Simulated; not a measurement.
# Cl2HOSi with multiplicity 2: molecular dynamics, part 2 of 2

Aim: follow the molecule's vibrations and see whether its bonds hold. The start is relaxed first. Runs: 244 steps of 1 fs under a Langevin thermostat at 400 K; 40 steps of 2 fs at constant energy, with velocities drawn for 400 K; 266 steps of 0.5 fs under a Langevin thermostat at 1500 K. SMILES of the start: O[Si](Cl)Cl.

UKS PBE/STO-3G. The steps go on from the part before.

### Step 10. Run 3

266 steps of 0.5 fs under a Langevin thermostat at 1500 K, starting from the last frame of an earlier run, with new velocities.

The input, input.yaml:

```yaml
crystal:
  periodic: [false, false, false]
  atoms:
    - { symbol: O, position_ang: [-0.118665, 1.314492, -0.215983] }
    - { symbol: Si, position_ang: [-0.465807, -0.265875, 0.386424] }
    - { symbol: Cl, position_ang: [1.401797, -1.351164, 0.659789] }
    - { symbol: Cl, position_ang: [-1.498447, -1.255336, -1.143524] }
    - { symbol: H, position_ang: [0.511365, 1.775816, 0.459229] }
magnetization:
  spin_polarized: true
  initial_magnetization: 1
basis:
  gaussian: { orbitals: STO-3G }
hamiltonian:
  xc: pbe
md:
  timestep: 0.5
  n_steps: 266
  ensemble: nvt_langevin
  temperature: 1500.0
  initial_velocities: maxwell_boltzmann
  seed: 355682
  friction: 1.0
```

Launch:

```console
$ dft run input.yaml --threads 1 --pin off --max-ram 2048MiB --backend cpu --events-out ev --progress --plain --runs-dir out
```

The program printed, cut to the lines that bear on the results:

```text
Warning: RAYON_NUM_THREADS=1 ignored (pool sized by the plan → 1); use --threads N
[...]
Functional definition: PBE
[...]
419 factors; integrals over basis functions are off by at most 1.2e-5 eV
[...]
mean field -34578.03500315 eV, -1270.7193485318 hartree, gradient 2.7e-5 eV, S^2 0.751251; 0 other end points of the search recorded, 0 dependent functions left out
[...]
reference -34578.03502166 eV, -1270.7193492122 hartree; 29, 28 occupied and 4, 5 virtual orbitals, 419 factors
md step     0: t =     0.00 fs  T =  1200.0 K  F+E_penalty+E_count = -34578.03500315 eV  E_kin = 0.775560 eV  (23 SCF iters)
[...]
md step    32: t =    16.00 fs  T =  1752.2 K  F+E_penalty+E_count = -34577.68452026 eV  E_kin = 1.132454 eV  (29 SCF iters)
[...]
md step    64: t =    32.00 fs  T =  1692.1 K  F+E_penalty+E_count = -34577.74367161 eV  E_kin = 1.093619 eV  (27 SCF iters)
[...]
md step    96: t =    48.00 fs  T =  1585.7 K  F+E_penalty+E_count = -34577.85011698 eV  E_kin = 1.024857 eV  (28 SCF iters)
[...]
md step   128: t =    64.00 fs  T =  2590.4 K  F+E_penalty+E_count = -34577.69008990 eV  E_kin = 1.674152 eV  (23 SCF iters)
md step   129: t =    64.50 fs  T =  3193.3 K  F+E_penalty+E_count = -34577.69543955 eV  E_kin = 2.063824 eV  (29 SCF iters)
md step   130: t =    65.00 fs  T =  1955.3 K  F+E_penalty+E_count = -34577.67248088 eV  E_kin = 1.263697 eV  (29 SCF iters)
```

### Step 11. The log goes on: dynamics from the last frame of an earlier run

Output, continued, cut to the lines that bear on the results:

```text
md step   131: t =    65.50 fs  T =  2310.5 K  F+E_penalty+E_count = -34577.65572374 eV  E_kin = 1.493274 eV  (29 SCF iters)
[...]
md step   165: t =    82.50 fs  T =   898.0 K  F+E_penalty+E_count = -34577.49612582 eV  E_kin = 0.580351 eV  (30 SCF iters)
[...]
md step   199: t =    99.50 fs  T =  1486.3 K  F+E_penalty+E_count = -34577.54729182 eV  E_kin = 0.960623 eV  (28 SCF iters)
[...]
md step   233: t =   116.50 fs  T =  2134.8 K  F+E_penalty+E_count = -34577.75643078 eV  E_kin = 1.379705 eV  (29 SCF iters)
[...]
md step   265: t =   132.50 fs  T =  1541.0 K  F+E_penalty+E_count = -34577.74030366 eV  E_kin = 0.995941 eV  (29 SCF iters)
[...]
md step   266: t =   133.00 fs  T =  1561.4 K  F+E_penalty+E_count = -34577.72193229 eV  E_kin = 1.009133 eV  (49 SCF iters)
Total energy: -34577.72195034 eV, -1270.7078440531 hartree
Atom 0 at     0.047820     1.146071    -0.445487 Å, force     0.294225    -0.113704     2.017250 eV/Å
Atom 1 at    -0.628838    -0.253587     0.461453 Å, force     2.275510    -0.379342    -1.413904 eV/Å
Atom 2 at     1.339130    -1.421703     0.672629 Å, force    -1.323114     0.786526     0.316440 eV/Å
Atom 3 at    -1.436442    -1.354144    -1.203747 Å, force    -0.261183     0.273096     0.306502 eV/Å
Atom 4 at     0.741047     1.543175     0.287274 Å, force    -0.985438    -0.566576    -1.226288 eV/Å
Dipole moment:    -0.173526     0.737088     0.476651 e Å
```

Wall time 12 min (1 thread of Arm Neoverse N1, shared host); peak memory 0.099 GiB.

### Step 12. What the atoms did

The trajectory, every 20 steps (energies from step 0):

```
time (fs)  T (K)  potential energy change (meV/atom)
      0.0   1200                                 0.0
     10.0   1787                                93.5
     20.0   1853                                83.0
     30.0    928                                55.7
     40.0   1350                                41.5
     50.0    989                                63.7
     60.0   1396                               104.9
     70.0   1313                               122.1
     80.0   1407                                86.9
     90.0   2323                               115.8
    100.0   1311                                88.0
    110.0    700                                88.4
    120.0    887                                79.5
    130.0    784                                63.0
    133.0   1561                                62.6
```

time (fs), T (K) and a bar:
```
      0.0       1200 ########
      6.0       2053 ####################
     11.5       1412 ###########
     17.5        712 #
     23.0       2475 ##########################
     29.0       2758 ##############################
     34.5       1300 #########
     40.5        944 ####
     46.5       2576 ###########################
     52.0       1676 ###############
     58.0        879 ###
     63.5       1835 #################
     69.5       1112 #######
     75.0       1158 #######
     81.0       1301 #########
     86.5        851 ###
     92.5       1709 ###############
     98.5        653 
    104.0       1519 ############
    110.0        700 #
    115.5       2047 ####################
    121.5       2462 ##########################
    127.0        744 #
    133.0       1561 #############
```

### Step 13. Snapshots as a file

Extended XYZ, with forces in eV/Å:

```xyz
5
time_fs=16.5 T=1710 dE=0.4411
O    -0.082    1.308   -0.228    2.680    2.930    2.233
Si   -0.481   -0.216    0.373    0.987   -1.556    1.597
Cl    1.413   -1.377    0.695   -0.865    0.661   -0.134
Cl   -1.488   -1.232   -1.158   -0.293   -0.067   -0.646
H     0.604    1.790    0.605   -2.508   -1.967   -3.051
5
time_fs=33.0 T=734 dE=0.3027
O    -0.146    1.339   -0.277   -1.633   -0.706   -1.246
Si   -0.575   -0.212    0.343    2.869    0.309    2.220
Cl    1.427   -1.334    0.712   -1.526    0.984   -0.263
Cl   -1.484   -1.249   -1.149   -1.024   -0.819   -1.700
H     0.692    1.662    0.163    1.314    0.232    0.990
5
time_fs=50.0 T=989 dE=0.3186
O    -0.102    1.353   -0.299   -3.344   -2.245   -0.889
Si   -0.567   -0.234    0.422    2.521    0.956    0.322
Cl    1.414   -1.372    0.703   -1.436    1.000   -0.111
Cl   -1.445   -1.249   -1.159   -0.677   -0.411   -0.867
H     0.762    1.542    0.116    2.936    0.700    1.544
5
time_fs=66.5 T=1432 dE=0.4340
O    -0.046    1.320   -0.366    1.586   -1.462    1.701
Si   -0.604   -0.222    0.388    2.660    0.397    0.377
Cl    1.422   -1.387    0.669   -1.750    1.163   -0.103
Cl   -1.454   -1.240   -1.197   -0.808   -0.558   -0.972
H     0.932    1.311    0.133   -1.688    0.459   -1.003
5
time_fs=83.0 T=626 dE=0.5695
O    -0.084    1.301   -0.382    2.220   -1.735    2.808
Si   -0.633   -0.234    0.432    2.208    0.335   -0.297
Cl    1.359   -1.413    0.670   -1.509    1.130    0.061
Cl   -1.416   -1.252   -1.201   -0.851   -0.544   -0.806
H     0.868    1.269    0.229   -2.067    0.814   -1.767
5
time_fs=100.0 T=1311 dE=0.4402
O     0.019    1.170   -0.425   -0.691   -0.946    1.443
Si   -0.643   -0.278    0.456    3.245    0.652   -0.538
Cl    1.390   -1.460    0.698   -1.736    0.982    0.155
Cl   -1.402   -1.232   -1.228   -0.737   -0.540   -0.740
H     0.589    1.640    0.320   -0.081   -0.148   -0.319
5
time_fs=116.5 T=2135 dE=0.2786
O    -0.025    1.135   -0.427   -0.890   -1.234    1.024
Si   -0.617   -0.335    0.463    2.628    1.108   -0.400
Cl    1.374   -1.411    0.695   -1.236    0.623    0.158
Cl   -1.418   -1.226   -1.220   -0.940   -0.831   -0.977
H     0.748    1.430    0.189    0.437    0.334    0.194
5
time_fs=133.0 T=1561 dE=0.3131
O     0.048    1.146   -0.446    0.294   -0.114    2.017
Si   -0.629   -0.254    0.462    2.276   -0.379   -1.414
Cl    1.339   -1.422    0.673   -1.323    0.786    0.316
Cl   -1.436   -1.354   -1.204   -0.261    0.273    0.306
H     0.741    1.543    0.287   -0.985   -0.567   -1.226
```

Reading of run 3. Against a set 1500 K the second half averages 1448 K with a spread of 560 K. A friction of 1 per fs wipes out velocities within 1 fs: the temperature is held, but the motion is overdamped and says nothing of rates. No bond forms or breaks.

### Step 14. Outcome

What follows sums up all 2 parts.

```
                                 quantity                                     value
                  relaxation of the start                   6 moves, 0.708 eV lower
                            run 1: length                         244 steps of 1 fs
  run 1: temperature, first and last step                             320 and 173 K
          run 1: temperature, second half              mean 193 K, from 90 to 309 K
     run 1: potential energy, second half   +19 meV/atom from this run's first step
            run 1: bonds formed or broken                                         0
                            run 2: length                          40 steps of 2 fs
  run 2: temperature, first and last step                             400 and 240 K
          run 2: temperature, second half              mean 196 K, from 65 to 298 K
     run 2: potential energy, second half   +16 meV/atom from this run's first step
run 2: largest change of the total energy                             1.32 meV/atom
            run 2: bonds formed or broken                                         0
                            run 3: length                       266 steps of 0.5 fs
  run 3: temperature, first and last step                           1200 and 1561 K
          run 3: temperature, second half           mean 1448 K, from 366 to 3398 K
     run 3: potential energy, second half  +101 meV/atom from this run's first step
            run 3: bonds formed or broken                                         0
```

**Reading.** Mean temperatures of the second halves: 193 K, 196 K, 1448 K. No bond formed or broke in any run. A run of 133 fs with 5 atoms shows the motion but fixes no equilibrium value. The nuclei move classically, without zero-point motion, which matters most for hydrogen. In so small a basis the energies are only a sketch.
